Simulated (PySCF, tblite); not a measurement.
# C4H10AsGe radical: geometry, infrared bands and EPR parameters

Wanted: the infrared bands and EPR parameters of C4H10AsGe radical (`C[C@@H]1C[CH2][Ge@H]1[AsH]`), by calculation.

Programs: tblite 0.8.0 and PySCF 2.14.0, with density-fitted response routines of our own. Each step states its level of theory. These are calculated values for one molecule in the gas phase, unless marked as measured. Atoms count from 0, in the outputs and in this text.

## Step 1: The molecule as given

16 atoms, charge 0, multiplicity 2; geometry from: force field or distance geometry start.

Bonds of the start (Å): C0–C1 1.49, C1–C2 1.50, C2–C3 1.51, C3–Ge4 1.92, Ge4–As5 2.34, Ge4–C1 1.97, C0–H6 1.11, C0–H7 1.12, C0–H8 1.12, C1–H9 1.10, C2–H10 1.10, C2–H11 1.11, C3–H12 1.08, C3–H13 1.11, Ge4–H14 1.52, As5–H15 1.53.

## Step 2: Relaxing the molecule with GFN2-xTB

Job settings and geometry (Å):

```
{"job": {"kind": "relax", "xc": "GFN2-xTB", "basis": "xTB"}, "charge": 0, "multiplicity": 2}
C     -0.179500     1.912200    -0.119900
C     -0.202400     0.462300    -0.477500
C     -1.368000    -0.356500    -0.017900
C     -0.475000    -1.577600    -0.007300
Ge     0.834500    -0.502400     0.892000
As     3.082100    -0.654600     0.242500
H     -0.432600     2.548300    -0.993500
H     -0.887900     2.084400     0.725200
H      0.855500     2.170000     0.207600
H      0.064000     0.219800    -1.512900
H     -1.774100    -0.062600     0.961300
H     -2.171100    -0.409100    -0.784400
H     -0.251900    -1.946100    -1.001500
H     -0.954800    -2.362300     0.620900
H      0.498100    -0.134500     2.332400
H      3.355500    -1.382300    -1.078500
```

The run is started by

```bash
$ OMP_NUM_THREADS=1 python probes_run.py task.json out
```

One launch serves the whole session: the jobs run in the order shown.

What it wrote:

```text
step      E/eV     max force
  0    -485.42344    4.215
  1    -485.84589    1.701
  2    -486.14894    1.777
  3    -486.42869    0.986
  4    -486.56026    0.753
  5    -486.65197    0.658
  6    -486.70897    0.475
  7    -486.74749    0.472
  8    -486.77347    0.477
  9    -486.79714    0.414
 10    -486.81522    0.340
 11    -486.82868    0.331
 12    -486.83874    0.273
 13    -486.84748    0.276
 14    -486.85536    0.242
 15    -486.86277    0.228
 16    -486.86977    0.201
 17    -486.87660    0.231
 18    -486.88409    0.225
 19    -486.89246    0.231
 20    -486.90081    0.234
 21    -486.90906    0.210
 22    -486.91790    0.250
 23    -486.92687    0.250
 24    -486.93527    0.206
 25    -486.94230    0.213
 26    -486.94783    0.189
 27    -486.95308    0.169
 28    -486.95836    0.165
 29    -486.96287    0.151
 30    -486.96627    0.123
 31    -486.96910    0.137
 32    -486.97169    0.165
 33    -486.97405    0.152
 34    -486.97619    0.101
 35    -486.97828    0.105
 36    -486.98062    0.123
 37    -486.98314    0.154
 38    -486.98522    0.178
 39    -486.98712    0.115
 40    -486.98900    0.099
 41    -486.99156    0.128
 42    -486.99347    0.144
 43    -486.99587    0.100
 44    -486.99699    0.057
 45    -486.99760    0.051
 46    -486.99806    0.054
 47    -486.99853    0.055
 48    -486.99903    0.052
 49    -486.99959    0.057
 50    -487.00017    0.073
 51    -487.00077    0.065
 52    -487.00132    0.053
 53    -487.00175    0.042
 54    -487.00206    0.043
 55    -487.00228    0.041
 56    -487.00247    0.030
 57    -487.00264    0.034
 58    -487.00280    0.036
 59    -487.00296    0.039
 60    -487.00310    0.030
 61    -487.00322    0.025
 62    -487.00335    0.028
 63    -487.00349    0.035
 64    -487.00365    0.036
 65    -487.00380    0.027
 66    -487.00392    0.032
 67    -487.00405    0.024
 68    -487.00417    0.025
 69    -487.00426    0.022
 70    -487.00432    0.020
 71    -487.00439    0.021
 72    -487.00447    0.024
 73    -487.00457    0.029
 74    -487.00468    0.033
 75    -487.00477    0.029
 76    -487.00482    0.017
 77    -487.00486    0.014
 78    -487.00489    0.014
 79    -487.00491    0.013
 80    -487.00494    0.011
 81    -487.00496    0.009
```

Step by step: (not every step is listed)

| step | energy from step 0 (eV) | largest force (eV/Å) |
| --- | --- | --- |
| 0 | 0.0000 | 4.2147 |
| 1 | -0.4224 | 1.7009 |
| 2 | -0.7255 | 1.7768 |
| 3 | -1.0052 | 0.9859 |
| 4 | -1.1368 | 0.7534 |
| 5 | -1.2285 | 0.6577 |
| 6 | -1.2855 | 0.4747 |
| 7 | -1.3240 | 0.4725 |
| 8 | -1.3500 | 0.4774 |
| 14 | -1.4319 | 0.2419 |
| 20 | -1.4774 | 0.2337 |
| 26 | -1.5244 | 0.1889 |
| 32 | -1.5482 | 0.1654 |
| 38 | -1.5618 | 0.1776 |
| 44 | -1.5735 | 0.0569 |
| 50 | -1.5767 | 0.0726 |
| 56 | -1.5790 | 0.0299 |
| 62 | -1.5799 | 0.0283 |
| 68 | -1.5807 | 0.0248 |
| 74 | -1.5812 | 0.0326 |
| 76 | -1.5814 | 0.0169 |
| 77 | -1.5814 | 0.0142 |
| 78 | -1.5814 | 0.0139 |
| 79 | -1.5815 | 0.0131 |
| 80 | -1.5815 | 0.0110 |
| 81 | -1.5815 | 0.0085 |

Close pairs (by a distance rule), those that changed most:

| bond | before (Å) | after (Å) | change (Å) |
| --- | --- | --- | --- |
| C2–Ge4 | 2.388 | 2.535 | +0.147 |
| C3–Ge4 | 1.918 | 2.018 | +0.100 |
| C1–Ge4 | 1.970 | 2.036 | +0.065 |
| C1–C2 | 1.497 | 1.532 | +0.035 |
| C0–H7 | 1.116 | 1.089 | -0.027 |
| C3–H13 | 1.114 | 1.087 | -0.027 |
| C0–H8 | 1.116 | 1.089 | -0.026 |
| As5–H15 | 1.533 | 1.510 | -0.023 |

The next job starts from the end point, and lists it.

## Step 3: Vibrational analysis with GFN2-xTB

Job settings and geometry (Å):

```
{"job": {"kind": "ir", "xc": "GFN2-xTB", "basis": "xTB"}, "charge": 0, "multiplicity": 2}
C     -0.327730     2.045156    -0.043330
C     -0.055086     0.604209    -0.409320
C     -1.236664    -0.359888    -0.262653
C     -0.530741    -1.660085     0.129748
Ge     1.051240    -0.601607     0.801264
As     3.311406    -1.148305     0.384314
H     -1.094282     2.469354    -0.693644
H     -0.676742     2.117513     0.985881
H      0.576874     2.644168    -0.141858
H      0.341869     0.547564    -1.427339
H     -1.872912    -0.024387     0.557753
H     -1.853212    -0.442887    -1.160698
H     -0.266612    -2.248577    -0.748601
H     -1.096124    -2.293046     0.809354
H      0.776160    -0.198576     2.258140
H      2.944958    -1.441662    -1.050423
```

What it wrote:

```text
mode    cm-1     km/mol
  1      59.3      0.49
  2      69.9      0.97
  3     128.2      1.33
  4     148.5      0.46
  5     197.6      4.01
  6     206.5      0.51
  7     254.2      2.93
  8     366.6      4.47
  9     378.9      5.06
 10     493.4     35.32
 11     538.1     41.97
 12     581.7     83.65
 13     609.5     17.49
 14     694.7     11.31
 15     739.3     96.98
 16     881.3     27.06
 17     922.0      0.95
 18     979.5     12.38
 19    1006.7      2.15
 20    1024.6      0.18
 21    1104.7     15.09
 22    1128.7      5.07
 23    1149.5     30.75
 24    1195.5     28.59
 25    1221.0      8.58
 26    1274.8      0.54
 27    1321.8      2.44
 28    1408.9      1.72
 29    1451.7      4.74
 30    1491.8      0.75
 31    1498.2      3.89
 32    1499.4      1.49
 33    1753.0    522.57
 34    1863.0    709.47
 35    2910.1     43.95
 36    2945.5     62.31
 37    2968.7     44.59
 38    2976.0     50.44
 39    2982.2     69.15
 40    2994.4     50.24
 41    3005.7     59.21
 42    3010.7     24.94
```

The strongest bands and the atoms that carry them (share of the mass-weighted mode):

| cm⁻¹ | km/mol | atoms |
| --- | --- | --- |
| 582 | 83.7 | H14 55 %, H15 20 % |
| 739 | 97.0 | H14 28 %, H13 25 %, C3 17 %, H12 12 % |
| 1753 | 522.6 | H14 98 % |
| 1863 | 709.5 | H15 98 % |
| 2946 | 62.3 | H11 77 % |
| 2976 | 50.4 | H10 67 %, H12 17 % |
| 2982 | 69.2 | H6 86 % |
| 3006 | 59.2 | H8 59 %, H7 30 % |

## Step 4: g tensor and hyperfine couplings: B3LYP/def2-TZVP-core+pcH-1

Settings changed since step 3:

```diff
@@ -1,2 +1,2 @@
-{"job": {"kind": "ir", "xc": "GFN2-xTB", "basis": "xTB"}, "charge": 0, "multiplicity": 2}
+{"job": {"kind": "epr", "basis": "pcH-1"}, "charge": 0, "multiplicity": 2}
 C     -0.327730     2.045156    -0.043330
```

With the program's defaults for keys left out, this is: UKS B3LYP, def2-TZVP-core on As Ge, pcH-1 on C H, non-relativistic, mean-field spin-orbit, GIAO.

What it wrote:

```text
UKS, coarse grid
  cycle   1  E = -4471.27208008  |g| = 1.91e+00
  cycle   2  E = -4471.06952067  |g| = 1.21e+00
  cycle   3  E = -4471.23821321  |g| = 6.90e-01
  cycle   4  E = -4471.41298716  |g| = 1.66e-01
  cycle   5  E = -4471.42657555  |g| = 4.75e-02
  cycle   6  E = -4471.42753801  |g| = 1.32e-02
  cycle   7  E = -4471.42758849  |g| = 2.88e-03
  cycle   8  E = -4471.42759242  |g| = 1.01e-03
  cycle   9  E = -4471.42759174  |g| = 5.36e-04
UKS, final grid
  cycle   1  E = -4471.42764590  |g| = 5.76e-04
  cycle   2  E = -4471.42764556  |g| = 9.85e-04
  cycle   3  E = -4471.42764609  |g| = 8.58e-05
  cycle   4  E = -4471.42764610  |g| = 4.12e-05
  cycle   5  E = -4471.42764610  |g| = 1.73e-05
E = -4471.42764610 Eh   <S^2> = 0.7540 (exact 0.7500)
g shifts (ppm)      1          2          3
  rmc          -179       -179       -179
  gc            -23         46         47
  oz_so         251      37042      97931
  total          50      36910      97800
hyperfine (MHz)  atom isotope    a_iso     a_fc   dipolar eigenvalues
    0   13C      -1.15      -1.15     -0.59     -0.47      1.06
    1   13C      36.99      36.78     -5.62     -5.46     11.08
    2   13C      -3.01      -2.92     -0.51      0.10      0.42
    3   13C      35.99      35.81     -4.49     -4.35      8.84
    4  73Ge      17.94      18.34     -1.21     -0.04      1.26
    5  75As     -10.36       2.91   -262.57   -251.49    514.06
    6    1H       9.09       9.09     -0.83     -0.35      1.18
    7    1H       1.69       1.69     -0.89     -0.59      1.48
    8    1H       0.30       0.31     -1.20     -0.35      1.55
    9    1H      -2.31      -2.36     -3.11      0.53      2.58
   10    1H       0.08       0.12     -1.02     -0.44      1.46
   11    1H      -0.62      -0.60     -1.03     -0.23      1.26
   12    1H      -2.32      -2.36     -2.70      0.29      2.41
   13    1H       1.29       1.27     -2.30     -0.64      2.93
   14    1H      -4.08      -4.12     -1.62     -1.20      2.82
   15    1H     -33.14     -34.07    -13.19      3.72      9.48
```

It took 8.9 min on 1 thread of Arm Neoverse V1, shared host; peak memory 1.5 GiB.

Principal g values 2.00237, 2.03923, 2.10012; g(iso) = 2.04724, against 2.00232 for a free electron.

Mean a(iso) over the nuclei that a row names, and the largest dipolar term of the row (other rows stand at the frozen geometry):

| nuclei | isotope | a(iso) (MHz) | a(iso) (G, at g = 2.0023) | largest dipolar term (MHz) |
| --- | --- | --- | --- | --- |
| C1 | 13C | 37.0 | 13.2 | 11.1 |
| C3 | 13C | 36.0 | 12.8 | 8.8 |
| H15 | 1H | -33.1 | -11.8 | -13.2 |
| Ge4 | 73Ge | 17.9 | 6.4 | 1.3 |
| As5 | 75As | -10.4 | -3.7 | 514.1 |
| H14 | 1H | -4.1 | -1.5 | 2.8 |
| H6, H7, H8 | 1H | 3.7 | 1.3 | 1.6 |
| C2 | 13C | -3.0 | -1.1 | -0.5 |
| H12 | 1H | -2.3 | -0.8 | -2.7 |
| H9 | 1H | -2.3 | -0.8 | -3.1 |
| H13 | 1H | 1.3 | 0.5 | 2.9 |
| C0 | 13C | -1.2 | -0.4 | 1.1 |
| H11 | 1H | -0.6 | -0.2 | 1.3 |
| H10 | 1H | 0.1 | 0.0 | 1.5 |

Mulliken spin populations:

C0 0.00; C1 0.06; C2 0.00; C3 0.05; Ge4 -0.05; As5 0.97; H6 0.00; H7 0.00; H8 0.00; H9 0.00; H10 0.00; H11 0.00; H12 0.00; H13 0.00; H14 0.00; H15 -0.03

In first order the couplings over 0.8 MHz of 1H, 75As give 512 distinct lines over 30.4 G, if the averaged nuclei exchange fast; the same motion can average rows kept apart here too.

Orbitals, density, ELF and potential are computed afterwards from the orbital file.

ELF in a plane through or near 5 of the atoms.

Ten even steps from ' ' (0.00) to '@' (1.00):
```
            ......                                      
        ::==++**++--::                                  
    ..==##%%%%%%%%##**::                                
  ..--**%%%%%%%%%%%%##==..        --====..              
  --++%%%%--..::==##**==..      --@@@@@@@@--            
  ==**%%**::**##::++**--..      ++@@@@@@@@==            
  --++##**::::--::****==----::  --@@@@@@##::            
  ::==****++==--****==--++##**--==++++**++::..          
    ::--========++--::..==%%%%**%%==@@::##**++::        
      ..........----::..--####::####++**%%%%##--        
              ..--++**==::--**##++::::--****++::        
              ..==####****++==++++..      ..            
              ..++**..==####..::##++::                  
              ..==**==..####==**%%**==                  
                ::++**++--::::====--..                  
                ..--====..    ....                      
                  ......                                
                                                        
                                                        
                                                        
```
The map spans 10.8 Å across and 9.5 Å up, centred on the molecule. Atoms in the plane (x, y in Å): C0 (1.9, 0.8), C2 (0.4, -1.2), C3 (-1.1, -1.3), As5 (-2.8, 2.2), H8 (1.9, 1.9).

On the surface of density 0.002 e/bohr³ the electrostatic potential runs from -0.24 V near As5 to 0.68 V near Ge4.

The spin density lies nearest to As5 74 %; H15 10 %.

## Step 5: Results

| quantity | value |
| --- | --- |
| strongest single infrared mode (GFN2-xTB) | 1863 cm⁻¹, 709 km/mol |
| zero-point energy (GFN2-xTB) | 76.4 kcal/mol |
| g(iso) (B3LYP) | 2.04724 |
| ⟨S²⟩ | 0.754 (exact 0.75) |
| largest a(iso) (averaged by class) | 13C on C1, 37.0 MHz |
| potential on the surface of density 0.002 e/bohr³, 1st and 99th percentile | -0.24 V and 0.68 V |

What this shows: The optimisation took 81 steps and gained 1.582 eV; among the close pairs (by a distance rule), C2–Ge4 changed most, from 2.388 to 2.535 Å. All 42 modes are real, so the xTB geometry is a minimum. The strongest single mode, at 1863 cm⁻¹, moves mainly H15. Unscaled tight-binding wavenumbers are off by several per cent, some by more. Its intensities can rank the bands wrongly. As5 carries the largest spin population, 0.97 e. The isotropic g lies 44.9 ppt above the free-electron value. The hyperfine terms hold no scalar relativity, which the heavier nuclei need.
